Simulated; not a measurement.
# Sn2Ge62 defect cell: relaxing cell and atoms, part 3 of 3

The task, for Sn2Ge62 defect cell: 3 runs in a chain (relaxing cell and atoms).

DFT PBEsol, scalar-relativistic, plane waves, PAW, and further levels as typed in the inputs. Earlier steps stand in the parts before.

## 4. Relaxing cell and atoms

Against the reference cell of the series, the lattice is replaced; atoms are rattled by 0.01 Å.

Input file input.yaml:

```yaml
crystal:
  lattice:
    - [11.3512698, 0.0, 0.0]
    - [0.0, 11.3512698, 0.0]
    - [0.0, 0.0, 11.3512698]
  atoms:
    - { symbol: Sn, position: [0.0003887032, 0.7497085171, 0.252141409] }
    - { symbol: Sn, position: [-0.0002220828, 9.65617e-05, 0.5013941005] }
    - { symbol: Ge, position: [-0.0008009962, -0.0005212075, 0.0001652707] }
    - { symbol: Ge, position: [-0.0002906018, 0.2489492236, 0.2498195123] }
    - { symbol: Ge, position: [0.2496838865, 0.0005316336, 0.24853339] }
    - { symbol: Ge, position: [0.2493831712, 0.2510143279, 0.0016362319] }
    - { symbol: Ge, position: [0.1236687132, 0.125568084, 0.1241361249] }
    - { symbol: Ge, position: [0.1242451478, 0.3742319104, 0.374627788] }
    - { symbol: Ge, position: [0.3758778223, 0.1256276137, 0.3750521036] }
    - { symbol: Ge, position: [0.3746799381, 0.3750028973, 0.1249066797] }
    - { symbol: Ge, position: [0.0006986472, 0.2494436115, 0.7499945425] }
    - { symbol: Ge, position: [0.2499109636, -4.60813e-05, 0.7502195505] }
    - { symbol: Ge, position: [0.2501741304, 0.2511759465, 0.4999234662] }
    - { symbol: Ge, position: [0.1263756455, 0.1247305561, 0.6245791383] }
    - { symbol: Ge, position: [0.1250887462, 0.3753131266, 0.8752375174] }
    - { symbol: Ge, position: [0.3761381664, 0.1260037141, 0.8754355816] }
    - { symbol: Ge, position: [0.3747037016, 0.3749113629, 0.6262451453] }
    - { symbol: Ge, position: [0.0001949157, 0.498845263, -0.0006074785] }
    - { symbol: Ge, position: [0.2494912347, 0.5010150448, 0.249905593] }
    - { symbol: Ge, position: [0.2519910607, 0.7505784546, 0.0001099497] }
    - { symbol: Ge, position: [0.1246161628, 0.6258564498, 0.1247879434] }
    - { symbol: Ge, position: [0.1242739813, 0.8755005015, 0.3750112396] }
    - { symbol: Ge, position: [0.3760475134, 0.6249351673, 0.372480733] }
    - { symbol: Ge, position: [0.3756953992, 0.8733457878, 0.1263555806] }
    - { symbol: Ge, position: [0.0016045471, 0.499623803, 0.4989739457] }
    - { symbol: Ge, position: [-0.0012307645, 0.7507687727, 0.7498219422] }
    - { symbol: Ge, position: [0.2494728696, 0.4997855573, 0.7518398952] }
    - { symbol: Ge, position: [0.2503056216, 0.7506569547, 0.5006844235] }
    - { symbol: Ge, position: [0.125897187, 0.6259350068, 0.6243741084] }
    - { symbol: Ge, position: [0.1248104284, 0.8743298016, 0.8743734946] }
    - { symbol: Ge, position: [0.3760056212, 0.6245579741, 0.8749302709] }
    - { symbol: Ge, position: [0.3743896486, 0.8744772367, 0.6256944051] }
    - { symbol: Ge, position: [0.4996075946, -0.000424728, 0.0004348039] }
    - { symbol: Ge, position: [0.5004409087, 0.2506980916, 0.2501504364] }
    - { symbol: Ge, position: [0.7484550267, 0.0005552652, 0.2504390075] }
    - { symbol: Ge, position: [0.7508969372, 0.2492542961, 0.0022207274] }
    - { symbol: Ge, position: [0.6239143187, 0.1256404158, 0.1250404847] }
    - { symbol: Ge, position: [0.6245708563, 0.3757189789, 0.3747520717] }
    - { symbol: Ge, position: [0.8729424136, 0.1239716759, 0.3754031779] }
    - { symbol: Ge, position: [0.8769715553, 0.3736950718, 0.1249850719] }
    - { symbol: Ge, position: [0.5012780364, 0.0005346277, 0.4996690935] }
    - { symbol: Ge, position: [0.4987473432, 0.2484308793, 0.7493411259] }
    - { symbol: Ge, position: [0.7496754464, -0.0019813802, 0.7485079422] }
    - { symbol: Ge, position: [0.7502675018, 0.2496396946, 0.4993350254] }
    - { symbol: Ge, position: [0.6246409924, 0.1242841111, 0.6258171035] }
    - { symbol: Ge, position: [0.6264447318, 0.3768267697, 0.8756253026] }
    - { symbol: Ge, position: [0.8756582106, 0.1262889267, 0.8765315016] }
    - { symbol: Ge, position: [0.876290785, 0.3760679716, 0.6244408974] }
    - { symbol: Ge, position: [0.4985907317, 0.5007727354, -8.26625e-05] }
    - { symbol: Ge, position: [0.4999509561, 0.7492164571, 0.2488539155] }
    - { symbol: Ge, position: [0.7512352509, 0.5004097348, 0.2490617502] }
    - { symbol: Ge, position: [0.7503439444, 0.7502692211, 0.0004597279] }
    - { symbol: Ge, position: [0.6269674194, 0.6249694289, 0.1238727048] }
    - { symbol: Ge, position: [0.6250321926, 0.8744305865, 0.3754832656] }
    - { symbol: Ge, position: [0.8751854792, 0.6253052537, 0.3745004513] }
    - { symbol: Ge, position: [0.8753644339, 0.8745504855, 0.1254556841] }
    - { symbol: Ge, position: [0.4997348269, 0.4990147301, 0.5004391787] }
    - { symbol: Ge, position: [0.4993779605, 0.7512719996, 0.7503902262] }
    - { symbol: Ge, position: [0.750412029, 0.5000892806, 0.7499477134] }
    - { symbol: Ge, position: [0.7478974178, 0.7510766818, 0.4992829771] }
    - { symbol: Ge, position: [0.6258424272, 0.6244374986, 0.6248739115] }
    - { symbol: Ge, position: [0.624802498, 0.8740851286, 0.8748487314] }
    - { symbol: Ge, position: [0.8754196413, 0.624635126, 0.8738863948] }
    - { symbol: Ge, position: [0.8744950208, 0.8752200787, 0.6260106377] }
scf:
  occupations: { method: gaussian, width: 0.05 }
output:
  forces: true
  stress: false
  eigenvalues: true
hamiltonian:
  xc: r2scan
relax:
  f_tol: 0.01
  max_steps: 80
  cell: { stress_tol: 0.03, fix: [a, b, angles] }
kpoints:
  mp_grid: { grid: [2, 2, 2] }
```

On the command line:

```console
$ dft run input.yaml --threads 8 --pin off --max-ram 24576MiB --backend cpu --events-out ev --progress --plain --runs-dir out
```

Log:

```text
Warning: RAYON_NUM_THREADS=8 ignored (pool sized by the plan → 8); use --threads N
[... 10 set-up lines as earlier in the session ...]
Crystal: 64 atoms, lattice volume = 1462.626 Å³
Basis set: ecut = 500 eV, 37193 PW (Γ), exchange–correlation on 360×360×360 points (64 copies of the dense FFT grid, shifted against one another)
Bands: 538, of which v1, the nominal top of the filled ones, is band 448 counted from 1 (447 counted from 0)
[... 2 set-up lines as earlier in the session ...]
k-points: 8
[... 10 set-up lines as earlier in the session ...]
SCF iter   1: F=—  HF=-278855.290110 eV  |F-HF|=—  |Δ(HF+E_count)|=         —  Δρ=6.66e-3  dr2=2.13e-1  dr2_τ=1.55e-1  ethr=1.77e-3  ⟨swp⟩=6.0  Hψ=15131  notcnv=0  defer=10
preconditioner: auto → Resta (q_TF=auto, 2.514 Å⁻¹)  ε∞=2.6  [insulator: Δε(μ)=0.286 eV  Ē_g=23.288 eV  σ=0.050 eV  W_gap=1.00  n_scr=388 (ndim 8)  ℏωp=29.1 eV  f_vac=0.076  D(μ)=0.00/eV (n_scr^D=0)  ε∞_Penn≈2.6]
SCF iter   2: F=—  HF=-278855.607022 eV  |F-HF|=—  |Δ(HF+E_count)|=   3.17e-1  Δρ=1.56e-3  dr2=1.40e-2  dr2_τ=8.22e-4  ethr=2.38e-5  ⟨swp⟩=2.0  Hψ=8591  notcnv=0  defer=665
SCF iter   3: F=—  HF=-278855.607094 eV  |F-HF|=—  |Δ(HF+E_count)|=   7.16e-5  Δρ=1.16e-3  dr2=6.22e-3  dr2_τ=7.55e-5  ethr=1.56e-6  ⟨swp⟩=2.0  Hψ=7186  notcnv=0  defer=665
SCF iter   4: F=—  HF=-278855.608476 eV  |F-HF|=—  |Δ(HF+E_count)|=   1.38e-3  Δρ=7.40e-5  dr2=4.35e-4  dr2_τ=2.45e-6  ethr=6.94e-7  ⟨swp⟩=2.0  Hψ=4663  notcnv=0  defer=665
SCF iter   5: F=—  HF=-278855.608385 eV  |F-HF|=—  |Δ(HF+E_count)|=   9.03e-5  Δρ=3.05e-5  dr2=4.96e-5  dr2_τ=3.56e-7  ethr=4.85e-8  ⟨swp⟩=2.0  Hψ=7223  notcnv=0  defer=665
SCF iter   6: F=—  HF=-278855.608539 eV  |F-HF|=—  |Δ(HF+E_count)|=   1.54e-4  Δρ=1.33e-5  dr2=2.57e-6  dr2_τ=3.65e-8  ethr=5.54e-9  ⟨swp⟩=2.0  Hψ=7223  notcnv=0  defer=665
SCF iter   7: F=—  HF=-278855.608540 eV  |F-HF|=—  |Δ(HF+E_count)|=   9.40e-7  Δρ=5.37e-6  dr2=3.66e-7  dr2_τ=5.95e-9  ethr=2.87e-10  ⟨swp⟩=2.0  Hψ=6671  notcnv=0  defer=665
SCF iter   8: F=-278855.608540 eV  HF=-278855.608540 eV  |F-HF|=1.05e-8  |Δ(HF+E_count)|=   3.04e-8  Δρ=1.09e-6  dr2=1.96e-8  dr2_τ=4.12e-10  ethr=1.12e-11  ⟨swp⟩=11.6  Hψ=21941  notcnv=0
SCF 1 converged in 8 iterations: F = -278855.608540 eV  dr2 = 1.96e-8
relax step   1: F+E_penalty+E_count = -278855.60853980 eV  Δ(F+E_penalty+E_count) = +0.000e0 eV  max|allowed force component| = 2.098e0 eV/Å  Δτ_max = 0.0000 Å  P = +1.276 GPa  Ω = 1462.626 Å³  fix = [a, b, alpha, beta, gamma]  reactions: a +1.277, b +1.274 GPa; alpha +0.078, beta +0.004, gamma -0.073 GPa/rad  (8 SCF iters, dr2 threshold 1.00e-7 eV, accepted)
[... 14 lines left out ...]
relax step   2: F+E_penalty+E_count = -278856.46352494 eV  Δ(F+E_penalty+E_count) = -8.550e-1 eV  max|allowed force component| = 3.605e-1 eV/Å  Δτ_max = 0.1966 Å  P = +0.137 GPa  Ω = 1479.736 Å³  energy of the carried Pulay correction = -5.210e-3 eV  fix = [a, b, alpha, beta, gamma]  reactions: a +0.466, b +0.453 GPa; alpha -0.002, beta -0.003, gamma -0.006 GPa/rad  (7 SCF iters, dr2 threshold 6.40e-6 eV, accepted)
[... 23 lines left out ...]
relax step   4: F+E_penalty+E_count = -278856.56414901 eV  Δ(F+E_penalty+E_count) = -1.332e-3 eV  max|allowed force component| = 1.756e-2 eV/Å  Δτ_max = 0.0098 Å  P = +0.433 GPa  Ω = 1474.023 Å³  energy of the carried Pulay correction = -3.477e-3 eV  fix = [a, b, alpha, beta, gamma]  reactions: a +0.660, b +0.640 GPa; alpha +0.012, beta +0.000, gamma +0.000 GPa/rad  (6 SCF iters, dr2 threshold 2.81e-7 eV, accepted)
[... 20 lines left out ...]
relax step   6: F+E_penalty+E_count = -278856.56770561 eV  Δ(F+E_penalty+E_count) = -3.486e-3 eV  max|allowed force component| = 1.234e-3 eV/Å  Δτ_max = 0.0000 Å  P = +0.435 GPa  Ω = 1474.008 Å³  fix = [a, b, alpha, beta, gamma]  reactions: a +0.662, b +0.641 GPa; alpha +0.011, beta +0.000, gamma +0.000 GPa/rad  stress off target by 2.71e-3 GPa on what of the cell is left free  SCF on the basis re-selected at this cell (its energy is not comparable with the rows above)  (6 SCF iters)
[... 1 line left out ...]
SCF converged after 6 iterations
Free energy (F): -278856.567706 eV
Harris-Foulkes:  -278856.567706 eV  (|F-HF|=1.16e-10)
Internal energy: -278856.567639 eV  (E = F + TS)
E sigma→0 (E₀):  -278856.567672 eV
Entropy (-TS):   -0.000067 eV (-0.001 meV/atom)
Fermi energy:    8.478779 eV
--- Per-component energies (eV) ---
  E_band       = -10136.348209
  E_kinetic    = 7260.495331
  E_local      = -155977.747933  (includes V_loc(G=0)·N_el)
  E_nonlocal   = 25976.742386
  E_hartree    = 68851.643843
  E_xc         = -5033.491548
  E_vxc        = -4419.373158  (∫ρ·V_xc dr)
  E_paw        = -134441.446036  (= ΣΔE_a)
  E_vpaw       = -20929.387370  (= ΣTr[D̂ρ^β])
  E_aug_tail   = 0.000997  (compensation charges beyond the density's cutoff)
  E_vtau       = 249.633883  (kinetic-family band-sum trace: ∫τ·v_τ [+ j·A + Jᵃ·Aᵃ] dr)
  E_ewald      = -85426.917842
  E_core_change = -65.846837  (= ΣΔE_core)
  E_smearing   = -0.000067  (= −TS)
  E_closure    = -0.000000  (closes the sum)
  Σ components = -278856.567706   (vs F -278856.567706, Δ=0.00e0)
--- Forces (eV/Å), atoms counted from 1 ---
  atom   1  Sn    -0.00108328     0.00114824     0.00100906
  atom   2  Sn    -0.00108879    -0.00109454    -0.00099713
  atom   3  Ge     0.00001642    -0.00024774     0.00002587
  atom   4  Ge     0.00004575     0.00003671     0.00023410
  atom   5  Ge     0.00020383     0.00043190    -0.00043087
  atom   6  Ge    -0.00005149     0.00008305    -0.00011075
  atom   7  Ge    -0.00019499     0.00005425    -0.00005550
  atom   8  Ge     0.00023266    -0.00002664    -0.00001361
  atom   9  Ge    -0.00008596     0.00005503     0.00020527
  atom  10  Ge     0.00027704    -0.00008528     0.00025239
  atom  11  Ge     0.00014288    -0.00020983    -0.00030466
  atom  12  Ge    -0.00012217     0.00037456     0.00006957
  atom  13  Ge    -0.00016550     0.00010420     0.00036895
  atom  14  Ge     0.00035335    -0.00009139     0.00005020
  atom  15  Ge     0.00012533    -0.00002862     0.00002474
  atom  16  Ge     0.00027498    -0.00025458     0.00004227
  atom  17  Ge     0.00028078     0.00005516    -0.00031130
  atom  18  Ge     0.00020846     0.00028873     0.00025791
  atom  19  Ge    -0.00012510    -0.00010675    -0.00035465
  atom  20  Ge    -0.00012712    -0.00042197    -0.00007795
  atom  21  Ge     0.00033629     0.00004774     0.00003106
  atom  22  Ge     0.00123436     0.00000810    -0.00001619
  atom  23  Ge    -0.00008603    -0.00001437    -0.00021114
  atom  24  Ge    -0.00013629    -0.00022396    -0.00000758
  atom  25  Ge     0.00011883    -0.00005032    -0.00024531
  atom  26  Ge     0.00003782     0.00027141     0.00002891
  atom  27  Ge    -0.00003325    -0.00012121     0.00009803
  atom  28  Ge     0.00016062    -0.00045980     0.00042484
  atom  29  Ge    -0.00022818    -0.00001890     0.00009268
  atom  30  Ge     0.00020459     0.00001899    -0.00000046
  atom  31  Ge     0.00025903     0.00026536    -0.00008503
  atom  32  Ge    -0.00013220     0.00024494    -0.00001716
  atom  33  Ge    -0.00002061     0.00051592     0.00020346
  atom  34  Ge    -0.00004396    -0.00020253    -0.00057881
  atom  35  Ge    -0.00010963    -0.00001260     0.00001591
  atom  36  Ge    -0.00013424    -0.00008681     0.00003359
  atom  37  Ge    -0.00001985    -0.00001169     0.00005106
  atom  38  Ge    -0.00000139     0.00000357    -0.00001624
  atom  39  Ge     0.00005962     0.00025536     0.00016748
  atom  40  Ge    -0.00023243    -0.00008148    -0.00031470
  atom  41  Ge     0.00023789    -0.00025543    -0.00023328
  atom  42  Ge    -0.00017488     0.00007578     0.00000707
  atom  43  Ge     0.00014884     0.00002946    -0.00002673
  atom  44  Ge     0.00011500    -0.00011736     0.00007892
  atom  45  Ge    -0.00008349     0.00002325     0.00007173
  atom  46  Ge     0.00032766    -0.00000045     0.00005151
  atom  47  Ge    -0.00014622     0.00030511     0.00008471
  atom  48  Ge    -0.00021396     0.00012735     0.00023093
  atom  49  Ge    -0.00022216     0.00002396    -0.00002062
  atom  50  Ge     0.00020155     0.00026406     0.00023374
  atom  51  Ge     0.00015701     0.00006555    -0.00004293
  atom  52  Ge     0.00010118    -0.00002446     0.00002956
  atom  53  Ge    -0.00001153    -0.00010317    -0.00001704
  atom  54  Ge    -0.00022573    -0.00000310    -0.00000903
  atom  55  Ge     0.00003100    -0.00023199    -0.00012530
  atom  56  Ge    -0.00003251    -0.00011137    -0.00024415
  atom  57  Ge    -0.00003855     0.00022515     0.00057116
  atom  58  Ge    -0.00004257    -0.00049561    -0.00019266
  atom  59  Ge    -0.00013597     0.00000619    -0.00005948
  atom  60  Ge    -0.00020967     0.00002040    -0.00001581
  atom  61  Ge     0.00003949     0.00000647     0.00000316
  atom  62  Ge    -0.00000614     0.00000618    -0.00001063
  atom  63  Ge    -0.00017612    -0.00030836    -0.00009602
  atom  64  Ge     0.00000476     0.00005953     0.00019134
  max |Σ_I F_I| component: 4.93e-6 eV/Å
--- Stress (GPa, compression-positive) ---
        0.661794      -0.000001      -0.000009
       -0.000001       0.641427      -0.010572
       -0.000009      -0.010572       0.002709
  P = ⅓ Tr σ = 0.4353 GPa (4.353 kbar)
--- Band table (eV; the first three rows and the last of 8) ---
[... 4 lines left out ...]
--- Relaxed structure (5 steps of the walk, 5 accepted, 1 SCFs on fresh bases) ---
  F+E_penalty+E_count = -278856.56770561 eV   max|allowed force component| = 1.234e-3 eV/Å   (the final SCF, on the basis selected at the relaxed cell)
  cell:  # Å, volume = 1474.0079 Å³
    - [11.3512698, -6.229758075403543e-145, -3.327697757535627e-145]
    - [-6.229758075403543e-145, 11.3512698, -1.764599459138216e-144]
    - [-3.327697757535627e-145, -1.764599459138216e-144, 11.439601715049788]
  atoms:
    - { symbol: Sn, position: [4.990530683029216e-5, 0.7484261342434987, 0.24847012649336397] }
    - { symbol: Sn, position: [4.870584561505237e-5, 0.0016001738665957924, 0.5016154863382047] }
    - { symbol: Ge, position: [-0.00023724750727399638, 0.0020205586753348544, -0.0018962585363449403] }
    - { symbol: Ge, position: [-0.0002371542531241294, 0.25196099302263186, 0.2480511293387732] }
    - { symbol: Ge, position: [0.2543760535054697, 0.001941086713128491, 0.24814319276080277] }
    - { symbol: Ge, position: [0.25016237668592306, 0.24996297775528117, 8.707048759543159e-5] }
    - { symbol: Ge, position: [0.12492107222572355, 0.12497781517279809, 0.12507062510343825] }
    - { symbol: Ge, position: [0.12480386119846229, 0.3750148483902046, 0.37504351243391104] }
    - { symbol: Ge, position: [0.37624119045529025, 0.12614383011339134, 0.37513163707604147] }
    - { symbol: Ge, position: [0.37599585862702456, 0.37401267614095385, 0.12509509699622443] }
    - { symbol: Ge, position: [0.00041766617052446436, 0.25187186386591615, 0.751889104544325] }
    - { symbol: Ge, position: [0.25199073571415215, 0.00026443677692364554, 0.7520330802563505] }
    - { symbol: Ge, position: [0.2519401791077239, 0.2520047033873141, 0.5003328719031027] }
    - { symbol: Ge, position: [0.13152778496872838, 0.13220013334612865, 0.6322537936060217] }
    - { symbol: Ge, position: [0.12512610706778893, 0.3750144201212834, 0.8750430955552282] }
    - { symbol: Ge, position: [0.37600715461959916, 0.12496690816092364, 0.8760313425547724] }
    - { symbol: Ge, position: [0.3759954378990112, 0.3760160281893491, 0.6249941645366196] }
    - { symbol: Ge, position: [0.00041582654741708, 0.4981540612812786, -0.0018018293083616507] }
    - { symbol: Ge, position: [0.25193838279299013, 0.4980253235284073, 0.24975273693978078] }
    - { symbol: Ge, position: [0.2519921841334445, 0.7497656904071069, -0.0019475618427391846] }
    - { symbol: Ge, position: [0.13152802828690782, 0.6178287521264095, 0.11782861947928956] }
    - { symbol: Ge, position: [0.13898869302006212, 0.8750133422616299, 0.3750433862138809] }
    - { symbol: Ge, position: [0.37624137130242424, 0.6238833510805204, 0.3749547714201439] }
    - { symbol: Ge, position: [0.3762591750315773, 0.8749384985123223, 0.12395682447603734] }
    - { symbol: Ge, position: [-0.0002389339427973666, 0.4980664520906184, 0.5020362110747759] }
    - { symbol: Ge, position: [-0.0002370557415452627, 0.7480066089507995, 0.7519812600906584] }
    - { symbol: Ge, position: [0.25016154227806564, 0.5000673149834528, 0.750000167560709] }
    - { symbol: Ge, position: [0.25437837680754816, 0.7480878970149495, 0.5019434971397281] }
    - { symbol: Ge, position: [0.12492162883824041, 0.6250504805871758, 0.6250135471715521] }
    - { symbol: Ge, position: [0.12482090068789163, 0.8750138390883876, 0.8750423413047459] }
    - { symbol: Ge, position: [0.3760084342488108, 0.6250608271070536, 0.8740563554795465] }
    - { symbol: Ge, position: [0.37625967476779815, 0.8750900413734362, 0.6261319682881771] }
    - { symbol: Ge, position: [0.5000095979267579, 5.2631952056884885e-5, -0.00015493432690494283] }
    - { symbol: Ge, position: [0.5000131799093747, 0.25023298153653845, 0.25002131276361816] }
    - { symbol: Ge, position: [0.7457702279568258, 0.0023130315155841536, 0.24764262971623652] }
    - { symbol: Ge, position: [0.7500505562841105, 0.25022501547086695, -0.0001101448518457745] }
    - { symbol: Ge, position: [0.6227933485005748, 0.12626342646344882, 0.12381617688003231] }
    - { symbol: Ge, position: [0.623156073470883, 0.37501415543823513, 0.3750432354562548] }
    - { symbol: Ge, position: [0.868581733807078, 0.13130086230810697, 0.36822354473875213] }
    - { symbol: Ge, position: [0.8751651328651245, 0.37613408369471507, 0.12412101473231356] }
    - { symbol: Ge, position: [0.5001211034194599, 7.270738958658933e-5, 0.500080208098403] }
    - { symbol: Ge, position: [0.5001746436637685, 0.25000786177239925, 0.7500238902835064] }
    - { symbol: Ge, position: [0.7481498053856529, -0.00025829281914464326, 0.7518368564565372] }
    - { symbol: Ge, position: [0.748208993489437, 0.25174113672463044, 0.4996830306329389] }
    - { symbol: Ge, position: [0.6251486244549543, 0.12485593925050859, 0.6248602939352105] }
    - { symbol: Ge, position: [0.6251246691254895, 0.3750140362312802, 0.8750418077727827] }
    - { symbol: Ge, position: [0.8751548410646651, 0.1259980069418661, 0.8739889695494562] }
    - { symbol: Ge, position: [0.8751655627554301, 0.3738937083696751, 0.6259690649313223] }
    - { symbol: Ge, position: [0.5001753543752121, 0.5000178055359809, 6.256750012181332e-5] }
    - { symbol: Ge, position: [0.5001215439936234, 0.7499549749442844, 0.2500067421344044] }
    - { symbol: Ge, position: [0.7482062467491146, 0.49828927184178695, 0.25040238994388636] }
    - { symbol: Ge, position: [0.7481523304406257, 0.7502883560412533, -0.0017503133616115453] }
    - { symbol: Ge, position: [0.6251476707498761, 0.6251744081350586, 0.12522315046677276] }
    - { symbol: Ge, position: [0.6249061131347267, 0.8750140670339602, 0.37504346183933696] }
    - { symbol: Ge, position: [0.8685820186682746, 0.6187264916933906, 0.38186172817422565] }
    - { symbol: Ge, position: [0.8685793926769904, 0.8817462359570315, 0.11865650380586641] }
    - { symbol: Ge, position: [0.500012377224642, 0.49979372345518236, 0.5000655906376515] }
    - { symbol: Ge, position: [0.5000107744876207, 0.7499745020045834, 0.75024163091403] }
    - { symbol: Ge, position: [0.7500498094636178, 0.4998059619021694, 0.7501961623167085] }
    - { symbol: Ge, position: [0.7457728651616473, 0.7477160928904966, 0.5024430902141931] }
    - { symbol: Ge, position: [0.6227931807469858, 0.6237657955376723, 0.6262672835474683] }
    - { symbol: Ge, position: [0.623124375084841, 0.8750140297087496, 0.8750434530680209] }
    - { symbol: Ge, position: [0.8751556963824451, 0.624030232971655, 0.8760979159125626] }
    - { symbol: Ge, position: [0.8685782574838639, 0.8682833584711841, 0.6314322991813872] }
```

Run time: 11 min. Hardware: 8 threads of Intel Xeon Platinum 8488C (Sapphire Rapids), shared host; peak memory 18 GiB.

Step by step:

| step | energy from step 1 (eV/cell) | largest force component (eV/Å) | pressure (GPa) | volume (Å³) |
| --- | --- | --- | --- | --- |
| 1 | 0.0000 | 2.0985 | 1.28 | 1462.63 |
| 2 | -0.8550 | 0.3605 | 0.14 | 1479.74 |
| 3 | -0.9543 | 0.0670 | 0.48 | 1473.16 |
| 4 | -0.9556 | 0.0176 | 0.43 | 1474.02 |
| 5 | -0.9557 | 0.0013 | 0.43 | 1474.01 |
| 6 | -0.9592 | 0.0012 | 0.44 | 1474.01 |

Step 1 is the start. Step 6 repeats the geometry before it on a plane-wave basis chosen anew for that cell, so its energy need not be comparable with the rows above.

|  | before | after | change |
| --- | --- | --- | --- |
| a (Å) | 11.351 | 11.351 | 0.0 % |
| b (Å) | 11.351 | 11.351 | 0.0 % |
| c (Å) | 11.351 | 11.440 | +0.8 % |
| volume (Å³/atom) | 22.85 | 23.03 | +0.8 % |
| shortest distance (Å) | 2.425 | 2.429 | +0.2 % |
| space group (0.01 Å) | P1 | P2 | changed |

## 5. Results

This closing draws on all 3 parts.

```
step   level  energy above the lowest (eV)  gap on the mesh (eV)     time
   2  PBEsol                           n/a                  0.00  8.6 min
   3  r2SCAN                         0.000                  0.19   11 min
   4  r2SCAN                         0.027                  0.22   11 min
```

Energies compare only among runs of one formula, size, charge, level and basis; each such set counts from its lowest member.

The rows set the runs side by side; convergence of the settings was not tested in this session.

Spin-orbit coupling is left out, though the cell holds Sn; it can move the gap.
